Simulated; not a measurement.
# AlH4ISi: relaxed scan of one distance in Python

Aim: a relaxed scan of one distance, for AlH4ISi, run from a script. SMILES: [AlH2][SiH2]I.

Program: an electronic-structure code through its Python package. Level of theory: PBE+D4/def2-SVP. These are calculated values, not measurements.

### 1 The structure

Bond lengths: Al1–Si2 2.303 Å, Si2–I3 2.458 Å, Al1–H4 1.557 Å, Al1–H5 1.650 Å, Si2–H6 1.486 Å, Si2–H7 1.489 Å. Angles: Al1–Si2–I3 108.4°, Al1–Si2–H6 110.0°, Al1–Si2–H7 109.6°, I3–Si2–H6 110.2°, I3–Si2–H7 110.0°, H6–Si2–H7 108.5°, Si2–Al1–H4 121.6°, Si2–Al1–H5 120.6°, H4–Al1–H5 117.8°.

The script holds or builds the structure itself.

### 2 The script

Contents of relaxed_scan.py:

```python
"""One bond of AlH4ISi held at set lengths while the rest relaxes."""

import dft
import numpy as np


def main() -> None:
    geometry_ang = [
        ("Al", [-0.9904, 0.3443, -0.826]),
        ("Si", [0.8457, -0.128, 0.4807]),
        ("I", [0.2519, -1.9447, 2.027]),
        ("H", [-1.6182, -0.7236, -1.7692]),
        ("H", [-1.6633, 1.8504, -0.8138]),
        ("H", [1.254, 1.0818, 1.2416]),
        ("H", [1.9816, -0.5482, -0.3861]),
    ]
    molecule = dft.Crystal.molecule()
    for symbol, xyz in geometry_ang:
        molecule = molecule.atom(symbol, xyz)

    base = molecule.calculation().basis(gaussian="def2-SVP").functional("PBE", dispersion="d4")
    symbols = [site.symbol for site in molecule.cartesian_sites]
    pairs = [(0, 1), (0, 3), (0, 4), (1, 2), (1, 5), (1, 6)]
    print("held (A)   E (eV)        ", "  ".join(f"{symbols[i]}{i}-{symbols[j]}{j}" for i, j in pairs))
    for length in [1.52, 1.65, 1.78, 1.98, 2.23]:
        rep = base.relax(constraints=[dft.DistanceConstraint((0, 4), at=length)], force_tolerance=0.02, max_steps=60).run(threads=1).report
        xyz = np.array(rep["positions_ang"])
        print(f"{length:6.2f} {rep['free_energy_ev']:14.5f}  ", "  ".join(f"{np.linalg.norm(xyz[i] - xyz[j]):.3f}" for i, j in pairs))


if __name__ == "__main__":
    main()
```

### 3 Launch

Command:

```bash
$ python relaxed_scan.py
```

Standard output:

```text
held (A)   E (eV)         Al0-Si1  Al0-H3  Al0-H4  Si1-I2  Si1-H5  Si1-H6
DeckWarning: relax.constraints: the input's atoms, or those drawn, lie off the distances that are held; a relaxation that starts there is brought onto them ahead of its first SCF, by positions alone, an atom by 6.48e-2 Å at the most. With the symmetry detection on, the symmetry is detected on the input's atoms as so brought (as typed, where only the drawn atoms reach the distances), and notices that speak of the structure as typed mean those atoms
  1.52   -22628.10715   2.433  1.597  1.520  2.616  1.507  1.507
  1.65   -22628.12945   2.429  1.595  1.650  2.617  1.507  1.507
  1.78   -22627.97703   2.426  1.595  1.780  2.611  1.506  1.507
  1.98   -22627.57233   2.422  1.593  1.980  2.617  1.506  1.506
  2.23   -22626.94944   2.419  1.592  2.230  2.614  1.505  1.507
```

(Warnings from the package without file and line, repeats left out.)

Run time: 3.2 min. Hardware: 1 thread of Arm Neoverse V1, shared host; peak memory 0.2 GiB.

### 4 Run by run

From the records of these 5 runs:

```csv
run,distance (Å),energy from run 2 (eV),SCF cycles in all,CPU time (s)
1,1.52,0.0223,124,40
2,1.65,0.0000,108,34
3,1.78,0.1524,121,38
4,1.98,0.5571,125,39
5,2.23,1.1800,125,39
```

### 5 Path of the relaxation of run 1

Step by step:

```csv
step,E - E(step 1) (eV),largest force component (eV/Å)
1,0.0000,0.8724
2,-0.1259,0.3818
3,-0.1436,0.0886
4,-0.1516,0.1038
5,-0.1707,0.1783
6,-0.2000,0.2000
7,-0.2453,0.2173
8,-0.3065,0.2438
9,-0.3359,0.4598
10,-0.2173,0.7648
11,-0.3521,0.1254
12,-0.3561,0.1077
13,-0.3609,0.0213
14,-0.3610,0.0063
```

Step 1 is the start. Step 10 was tried and not accepted.

Before: Bond lengths: Al1–Si2 2.303 Å, Si2–I3 2.458 Å, Al1–H4 1.557 Å, Al1–H5 1.650 Å, Si2–H6 1.486 Å, Si2–H7 1.489 Å. Angles: Al1–Si2–I3 108.4°, Al1–Si2–H6 110.0°, Al1–Si2–H7 109.6°, I3–Si2–H6 110.2°, I3–Si2–H7 110.0°, H6–Si2–H7 108.5°, Si2–Al1–H4 121.6°, Si2–Al1–H5 120.6°, H4–Al1–H5 117.8°.

After: Bond lengths: Al1–Si2 2.433 Å, Al1–I3 2.846 Å, Si2–I3 2.616 Å, Al1–H4 1.597 Å, Al1–H5 1.520 Å, Si2–H6 1.507 Å, Si2–H7 1.507 Å. Angles: Al1–Si2–I3 68.5°, Al1–Si2–H6 126.5°, Al1–Si2–H7 126.0°, I3–Si2–H6 102.9°, I3–Si2–H7 102.9°, H6–Si2–H7 107.5°, Si2–Al1–I3 58.8°, Si2–Al1–H4 115.8°, Si2–Al1–H5 116.9°, I3–Al1–H4 106.6°, I3–Al1–H5 106.8°, H4–Al1–H5 126.7°, Al1–I3–Si2 52.7°.

### 6 Path of the relaxation of run 5

The steps of the relaxation:

```
step  energy from step 1 (eV)  largest force component (eV/Å)
   1                   0.0000                          2.4736
   2                  -0.6657                          0.8248
   3                  -0.7287                          0.1048
   4                  -0.7376                          0.1526
   5                  -0.7506                          0.0589
   6                  -0.7691                          0.0995
   7                  -0.7922                          0.1638
   8                  -0.8196                          0.1952
   9                  -0.8524                          0.3395
  10                  -0.8605                          0.3558
  11                  -0.8550                          0.3406
  12                  -0.8571                          0.5203
  13                  -0.8846                          0.1234
  14                  -0.8916                          0.0132
```

Step 1 is the start. Steps 11, 12 were tried and not accepted.

Before: Bond lengths: Al1–Si2 2.303 Å, Si2–I3 2.458 Å, Al1–H4 1.557 Å, Al1–H5 1.650 Å, Si2–H6 1.486 Å, Si2–H7 1.489 Å. Angles: Al1–Si2–I3 108.4°, Al1–Si2–H6 110.0°, Al1–Si2–H7 109.6°, I3–Si2–H6 110.2°, I3–Si2–H7 110.0°, H6–Si2–H7 108.5°, Si2–Al1–H4 121.6°, Si2–Al1–H5 120.6°, H4–Al1–H5 117.8°.

After: Bond lengths: Al1–Si2 2.419 Å, Al1–I3 2.834 Å, Si2–I3 2.614 Å, Al1–H4 1.592 Å, Si2–H6 1.505 Å, Si2–H7 1.507 Å. Angles: Al1–Si2–I3 68.4°, Al1–Si2–H6 124.7°, Al1–Si2–H7 126.8°, I3–Si2–H6 104.0°, I3–Si2–H7 103.8°, H6–Si2–H7 108.4°, Si2–Al1–I3 59.1°, Si2–Al1–H4 122.2°, I3–Al1–H4 108.4°, Al1–I3–Si2 52.5°.

### 7 Results

| quantity | value |
| --- | --- |
| runs compared | 5 |
| range of energy | 1.180 eV |
| lowest point, distance (Å) | 1.65 |

**Reading.** The curve has its lowest point inside the range, at 1.65. The ends stand 0.0223 and 1.18 eV above it. The distance scanned is the script's pair 0, 4. Run 1: The relaxation took 12 moves; the largest shift is 1.068 Å, of atom 3 (I). So large a move can change the bonding: the results belong to the relaxed structure. Run 5: After 11 moves the largest shift is 1.058 Å, of atom 3 (I). The energies are electronic: no zero-point or thermal terms, and the basis set is short of its limit. def2 sets replace the cores of elements past krypton by effective core potentials.
